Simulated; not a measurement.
Born–Oppenheimer molecular dynamics of a periodic cell of 26 atoms, Li5Si3F18 (host Li2SiF6, host structure P321, one Li atom removed), cell charge -1. It goes on from the last frame of an earlier run, with new velocities.

Theory: DFT PBE, scalar-relativistic, plane waves, PAW. Settings: cutoff 420 eV, k mesh 1x1x2, fermi-dirac smearing 0.05 eV, no spin polarisation.

```
ensemble                      : NVE (velocity Verlet)
time step                     : 1 fs
steps asked                   : 290
starting velocities drawn for : 650 K
seed                          : 523843
```

Frames 5 fs apart, positions in Å, forces in eV/Å.

Velocities at 190.0 fs (Å/ps):

```
Li -1.14 -7.81 -2.05
Li 2.18 -3.65 4.92
Li 9.62 -5.72 -3.52
Li -10.78 9.47 7.18
Li -9.13 2.85 -0.88
Si -1.39 2.05 4.46
Si -2.31 1.36 -3.90
Si -4.03 -3.96 -4.74
F -2.74 -12.70 -6.96
F 12.58 -3.43 -3.16
F 7.52 1.66 -2.58
F 3.80 3.74 1.90
F -3.51 5.01 -1.06
F 1.00 3.85 15.34
F 4.91 6.24 -1.97
F -6.13 -5.27 -2.52
F -3.22 -4.30 11.74
F 2.72 2.28 -0.49
F 0.30 -1.59 3.14
F 5.35 -4.61 5.71
F 4.90 -0.75 -5.21
F -2.10 5.09 -6.45
F -2.35 4.15 -1.29
F -3.00 1.83 9.68
F -3.45 -5.46 -14.49
F -1.76 6.83 2.77
```

```xyz
26
Lattice="8.1290 0.0000 0.0000 -4.0645 7.0399 0.0000 0.0000 0.0000 4.4730" Properties=species:S:1:pos:R:3:forces:R:3 time_fs=190.0 energy_less_start_eV=0.003 T=649
Li 2.917 4.632 1.730 0.17 0.88 0.63
Li -1.073 2.163 2.364 -0.69 -0.73 -0.10
Li 5.254 -0.137 -0.053 0.17 0.16 -0.07
Li 1.593 2.477 0.104 0.06 -0.25 -0.34
Li -2.414 4.598 -0.016 -0.62 -0.48 -0.08
Si 0.121 -0.010 0.036 -0.92 -0.49 -1.87
Si 4.122 2.182 2.164 2.14 0.36 -1.01
Si -0.015 4.598 2.148 1.48 1.67 1.10
F 3.980 5.649 3.417 0.99 0.24 1.05
F 6.934 0.620 3.426 0.96 0.56 0.85
F 1.336 0.725 3.573 -0.68 -0.49 0.60
F -2.857 6.137 0.984 -0.41 0.57 -0.60
F 2.885 6.509 0.978 -0.32 -1.29 0.14
F 0.056 1.384 0.997 0.75 0.33 -0.27
F 3.045 3.082 3.008 -1.21 0.00 0.96
F 5.370 3.008 3.098 -0.11 -0.08 -0.09
F 4.316 0.891 3.175 -1.13 -0.09 0.10
F 0.023 5.969 1.086 -0.58 -0.63 1.19
F 1.275 4.017 1.187 0.16 -0.59 -0.67
F -1.186 3.868 1.239 0.32 -0.54 -0.46
F -1.185 5.043 3.248 0.32 0.83 -0.56
F 1.192 5.318 3.164 -0.26 0.02 -0.61
F 0.262 3.137 3.109 -0.43 0.31 -0.28
F 4.149 3.534 1.001 -0.03 0.39 0.24
F 5.425 1.611 1.220 -0.37 -0.54 -0.19
F 2.911 1.530 1.195 0.26 -0.12 0.35
26
Lattice="8.1290 0.0000 0.0000 -4.0645 7.0399 0.0000 0.0000 0.0000 4.4730" Properties=species:S:1:pos:R:3:forces:R:3 time_fs=195.0 energy_less_start_eV=0.276 T=565
Li 2.914 4.609 1.732 0.00 1.04 0.82
Li -1.074 2.133 2.386 -0.66 -0.51 -0.15
Li 5.303 -0.163 -0.072 -0.15 0.14 -0.09
Li 1.540 2.518 0.133 0.17 -0.43 -0.47
Li -2.469 4.604 -0.023 -0.36 -0.43 -0.24
Si 0.112 -0.002 0.050 0.04 -0.25 -1.97
Si 4.119 2.189 2.142 1.99 -0.61 0.09
Si -0.028 4.587 2.130 2.46 2.44 1.44
F 3.973 5.588 3.390 1.08 0.75 1.57
F 7.003 0.606 3.416 0.66 0.62 0.92
F 1.368 0.729 3.566 -1.31 -0.64 1.16
F -2.841 6.160 0.990 -0.72 0.50 -0.76
F 2.866 6.526 0.974 -0.03 -1.32 0.07
F 0.066 1.404 1.070 0.76 -0.30 -1.08
F 3.061 3.113 3.005 -1.40 -0.24 1.14
F 5.340 2.982 3.085 0.54 -0.08 -0.06
F 4.293 0.871 3.232 -0.97 0.79 -1.00
F 0.033 5.976 1.091 -0.68 -0.80 0.91
F 1.278 4.005 1.197 0.22 -0.50 -0.88
F -1.159 3.840 1.263 -0.63 -0.82 -1.38
F -1.160 5.044 3.220 -0.57 0.93 0.14
F 1.181 5.343 3.129 -0.01 -0.11 -0.39
F 0.247 3.159 3.101 -0.26 -0.10 0.08
F 4.135 3.546 1.050 0.48 0.55 -0.57
F 5.405 1.580 1.148 -0.61 -0.20 0.58
F 2.904 1.562 1.211 -0.04 -0.41 0.12
26
Lattice="8.1290 0.0000 0.0000 -4.0645 7.0399 0.0000 0.0000 0.0000 4.4730" Properties=species:S:1:pos:R:3:forces:R:3 time_fs=200.0 energy_less_start_eV=0.443 T=514
Li 2.910 4.622 1.762 -0.10 0.94 0.89
Li -1.097 2.086 2.403 -0.43 -0.04 -0.27
Li 5.348 -0.184 -0.094 -0.49 0.11 -0.09
Li 1.494 2.545 0.146 0.27 -0.58 -0.57
Li -2.537 4.595 -0.038 -0.13 -0.35 -0.28
Si 0.103 0.004 0.048 1.14 -0.18 -1.26
Si 4.134 2.191 2.120 0.78 -0.80 0.93
Si -0.020 4.596 2.123 2.15 1.90 1.00
F 3.979 5.537 3.383 0.99 1.05 1.70
F 7.079 0.601 3.417 -0.06 0.62 0.71
F 1.383 0.726 3.572 -1.51 -0.63 1.28
F -2.835 6.188 0.985 -0.90 0.28 -0.77
F 2.846 6.526 0.970 0.26 -1.15 -0.06
F 0.085 1.421 1.130 0.56 -0.83 -1.64
F 3.060 3.141 3.016 -1.13 -0.67 0.96
F 5.317 2.954 3.071 1.15 -0.07 0.06
F 4.258 0.861 3.276 -0.64 1.09 -1.61
F 0.034 5.973 1.107 -0.66 -0.65 0.41
F 1.283 3.987 1.197 0.26 -0.19 -0.85
F -1.139 3.803 1.270 -0.79 -0.59 -1.55
F -1.142 5.058 3.193 -1.22 1.01 0.62
F 1.169 5.367 3.088 0.51 -0.05 0.05
F 0.230 3.180 3.095 -0.10 -0.39 0.39
F 4.127 3.565 1.091 0.84 0.66 -1.12
F 5.377 1.548 1.083 -0.58 0.07 1.10
F 2.895 1.590 1.228 -0.15 -0.58 -0.03
26
Lattice="8.1290 0.0000 0.0000 -4.0645 7.0399 0.0000 0.0000 0.0000 4.4730" Properties=species:S:1:pos:R:3:forces:R:3 time_fs=205.0 energy_less_start_eV=0.431 T=517
Li 2.904 4.668 1.823 -0.04 0.60 0.79
Li -1.136 2.038 2.411 -0.12 0.44 -0.47
Li 5.375 -0.201 -0.120 -0.73 0.13 -0.05
Li 1.456 2.552 0.139 0.35 -0.62 -0.61
Li -2.609 4.575 -0.062 0.06 -0.28 -0.21
Si 0.103 0.009 0.035 2.02 -0.43 -0.01
Si 4.154 2.186 2.106 -0.78 -0.52 1.14
Si 0.006 4.620 2.125 0.53 0.20 0.24
F 3.998 5.498 3.397 0.80 1.26 1.56
F 7.155 0.603 3.427 -1.17 0.71 0.13
F 1.380 0.716 3.595 -1.21 -0.44 0.99
F -2.839 6.220 0.972 -0.81 -0.11 -0.53
F 2.830 6.512 0.966 0.49 -0.85 -0.23
F 0.111 1.427 1.169 0.22 -1.13 -1.89
F 3.045 3.160 3.039 -0.66 -0.97 0.62
F 5.308 2.925 3.058 1.55 -0.03 0.22
F 4.215 0.864 3.301 -0.27 1.03 -1.85
F 0.027 5.962 1.128 -0.58 -0.18 -0.26
F 1.292 3.967 1.187 0.24 0.23 -0.59
F -1.129 3.759 1.258 -0.27 0.12 -1.02
F -1.139 5.084 3.174 -1.28 0.88 0.61
F 1.164 5.391 3.049 1.19 0.17 0.66
F 0.211 3.196 3.093 0.03 -0.39 0.54
F 4.129 3.592 1.119 0.88 0.54 -1.14
F 5.342 1.516 1.032 -0.40 0.23 1.42
F 2.886 1.611 1.245 -0.06 -0.59 -0.08
26
Lattice="8.1290 0.0000 0.0000 -4.0645 7.0399 0.0000 0.0000 0.0000 4.4730" Properties=species:S:1:pos:R:3:forces:R:3 time_fs=210.0 energy_less_start_eV=0.380 T=533
Li 2.897 4.733 1.910 0.12 0.18 0.56
Li -1.179 2.004 2.403 0.18 0.71 -0.64
Li 5.378 -0.214 -0.146 -0.76 0.17 0.06
Li 1.431 2.538 0.111 0.40 -0.51 -0.53
Li -2.679 4.544 -0.093 0.26 -0.26 -0.08
Si 0.120 0.009 0.022 1.81 -0.78 1.18
Si 4.168 2.178 2.102 -1.95 0.04 0.94
Si 0.036 4.646 2.129 -1.22 -1.62 -0.16
F 4.027 5.476 3.431 0.53 1.38 1.19
F 7.215 0.614 3.438 -2.21 0.82 -0.50
F 1.363 0.699 3.629 -0.28 0.01 0.23
F -2.854 6.250 0.952 -0.30 -0.74 0.11
F 2.820 6.487 0.959 0.59 -0.52 -0.38
F 0.141 1.419 1.185 -0.13 -1.16 -1.82
F 3.021 3.167 3.070 -0.15 -1.03 0.27
F 5.318 2.896 3.047 1.57 0.02 0.31
F 4.168 0.879 3.302 0.04 0.75 -1.80
F 0.013 5.949 1.145 -0.49 0.42 -0.94
F 1.303 3.950 1.169 0.13 0.62 -0.20
F -1.122 3.717 1.232 0.20 0.75 -0.42
F -1.152 5.121 3.162 -0.76 0.54 0.24
F 1.174 5.416 3.017 1.69 0.35 1.17
F 0.193 3.207 3.098 0.14 -0.13 0.48
F 4.142 3.626 1.132 0.68 0.16 -0.71
F 5.302 1.487 0.999 -0.16 0.30 1.55
F 2.875 1.624 1.261 0.06 -0.48 -0.11
26
Lattice="8.1290 0.0000 0.0000 -4.0645 7.0399 0.0000 0.0000 0.0000 4.4730" Properties=species:S:1:pos:R:3:forces:R:3 time_fs=215.0 energy_less_start_eV=0.279 T=564
Li 2.893 4.806 2.017 0.24 -0.13 0.28
Li -1.215 1.994 2.372 0.44 0.67 -0.69
Li 5.354 -0.220 -0.171 -0.62 0.23 0.22
Li 1.420 2.507 0.066 0.42 -0.26 -0.34
Li -2.740 4.505 -0.127 0.49 -0.30 0.06
Si 0.151 0.004 0.018 -0.21 -0.73 1.46
Si 4.167 2.169 2.105 -2.24 0.71 0.66
Si 0.056 4.659 2.132 -2.03 -2.41 -0.20
F 4.062 5.471 3.479 0.20 1.38 0.62
F 7.248 0.636 3.444 -2.47 0.63 -0.54
F 1.342 0.684 3.666 1.18 0.69 -0.93
F -2.872 6.271 0.934 0.73 -1.61 1.21
F 2.818 6.455 0.947 0.58 -0.21 -0.46
F 0.168 1.396 1.178 -0.41 -0.94 -1.51
F 2.996 3.162 3.104 0.29 -0.89 -0.05
F 5.348 2.867 3.041 1.13 0.04 0.22
F 4.121 0.904 3.281 0.24 0.32 -1.42
F -0.008 5.940 1.151 -0.37 0.71 -1.22
F 1.316 3.941 1.149 -0.05 0.83 0.19
F -1.113 3.683 1.202 0.43 1.07 0.02
F -1.174 5.165 3.153 -0.04 0.12 -0.18
F 1.204 5.446 3.000 1.45 0.17 1.13
F 0.176 3.217 3.109 0.22 0.21 0.28
F 4.163 3.661 1.137 0.37 -0.32 -0.09
F 5.260 1.462 0.985 0.05 0.33 1.52
F 2.865 1.631 1.275 -0.01 -0.34 -0.24
26
Lattice="8.1290 0.0000 0.0000 -4.0645 7.0399 0.0000 0.0000 0.0000 4.4730" Properties=species:S:1:pos:R:3:forces:R:3 time_fs=220.0 energy_less_start_eV=0.103 T=619
Li 2.898 4.874 2.134 0.30 -0.26 -0.02
Li -1.236 2.007 2.318 0.59 0.41 -0.63
Li 5.310 -0.219 -0.188 -0.44 0.28 0.36
Li 1.423 2.467 0.008 0.44 0.02 -0.12
Li -2.784 4.455 -0.159 0.72 -0.34 0.17
Si 0.180 -0.008 0.026 -2.51 -0.30 0.87
Si 4.146 2.167 2.114 -1.69 1.37 0.35
Si 0.059 4.652 2.134 -1.80 -1.74 -0.30
F 4.100 5.484 3.535 -0.12 1.22 -0.09
F 7.251 0.665 3.443 -1.92 0.16 -0.10
F 1.335 0.676 3.691 2.15 1.11 -1.82
F -2.880 6.271 0.931 1.71 -2.24 2.18
F 2.822 6.421 0.929 0.49 0.04 -0.40
F 0.191 1.362 1.151 -0.62 -0.50 -0.99
F 2.974 3.145 3.138 0.62 -0.62 -0.30
F 5.392 2.839 3.037 0.38 0.07 0.06
F 4.078 0.933 3.242 0.35 -0.31 -0.65
F -0.033 5.941 1.143 -0.17 0.39 -0.90
F 1.329 3.942 1.131 -0.27 0.83 0.51
F -1.099 3.663 1.171 0.49 1.13 0.33
F -1.197 5.210 3.142 0.57 -0.30 -0.46
F 1.252 5.478 2.997 0.50 -0.33 0.59
F 0.162 3.229 3.123 0.26 0.44 0.07
F 4.189 3.693 1.141 0.04 -0.75 0.47
F 5.218 1.440 0.990 0.23 0.37 1.33
F 2.855 1.634 1.287 -0.29 -0.16 -0.50
26
Lattice="8.1290 0.0000 0.0000 -4.0645 7.0399 0.0000 0.0000 0.0000 4.4730" Properties=species:S:1:pos:R:3:forces:R:3 time_fs=225.0 energy_less_start_eV=-0.162 T=700
Li 2.914 4.934 2.250 0.31 -0.29 -0.30
Li -1.238 2.034 2.243 0.57 0.05 -0.48
Li 5.250 -0.209 -0.192 -0.32 0.28 0.42
Li 1.441 2.427 -0.054 0.44 0.23 0.09
Li -2.804 4.393 -0.186 0.85 -0.27 0.21
Si 0.190 -0.023 0.042 -2.34 -0.03 0.21
Si 4.111 2.176 2.126 -0.74 1.78 -0.13
Si 0.048 4.631 2.132 -1.12 -0.26 -0.64
F 4.137 5.512 3.590 -0.32 0.80 -0.80
F 7.230 0.697 3.441 -1.11 -0.24 0.29
F 1.355 0.682 3.695 1.58 0.61 -1.62
F -2.868 6.244 0.954 1.55 -1.79 1.96
F 2.833 6.387 0.906 0.34 0.23 -0.20
F 0.205 1.322 1.113 -0.77 0.11 -0.32
F 2.960 3.120 3.168 0.82 -0.23 -0.45
F 5.441 2.812 3.034 -0.38 0.17 -0.02
F 4.039 0.959 3.195 0.43 -1.08 0.38
F -0.060 5.946 1.123 0.08 -0.20 -0.32
F 1.338 3.953 1.119 -0.45 0.66 0.72
F -1.079 3.657 1.145 0.41 1.01 0.49
F -1.213 5.252 3.125 0.94 -0.69 -0.58
F 1.307 5.505 3.001 -0.52 -0.75 0.09
F 0.152 3.247 3.139 0.27 0.43 -0.07
F 4.216 3.715 1.150 -0.26 -1.04 0.85
F 5.180 1.424 1.012 0.38 0.43 1.02
F 2.841 1.635 1.292 -0.63 0.08 -0.78
```

Of the whole run (290 fs, mean temperature of the second half 552 K): The conserved energy stayed within 0.12 meV per atom of its start (net change 0.063 meV per atom), so the integration is sound. A run of 0.29 ps of so small a system gives no equilibrium averages. Limits of this set-up: coarse k mesh, charged cell in a uniform background, uncorrected.

Run time: 9.1 min on 1 thread of Arm Neoverse V2, with other jobs on the host, peak memory 0.54 GiB.
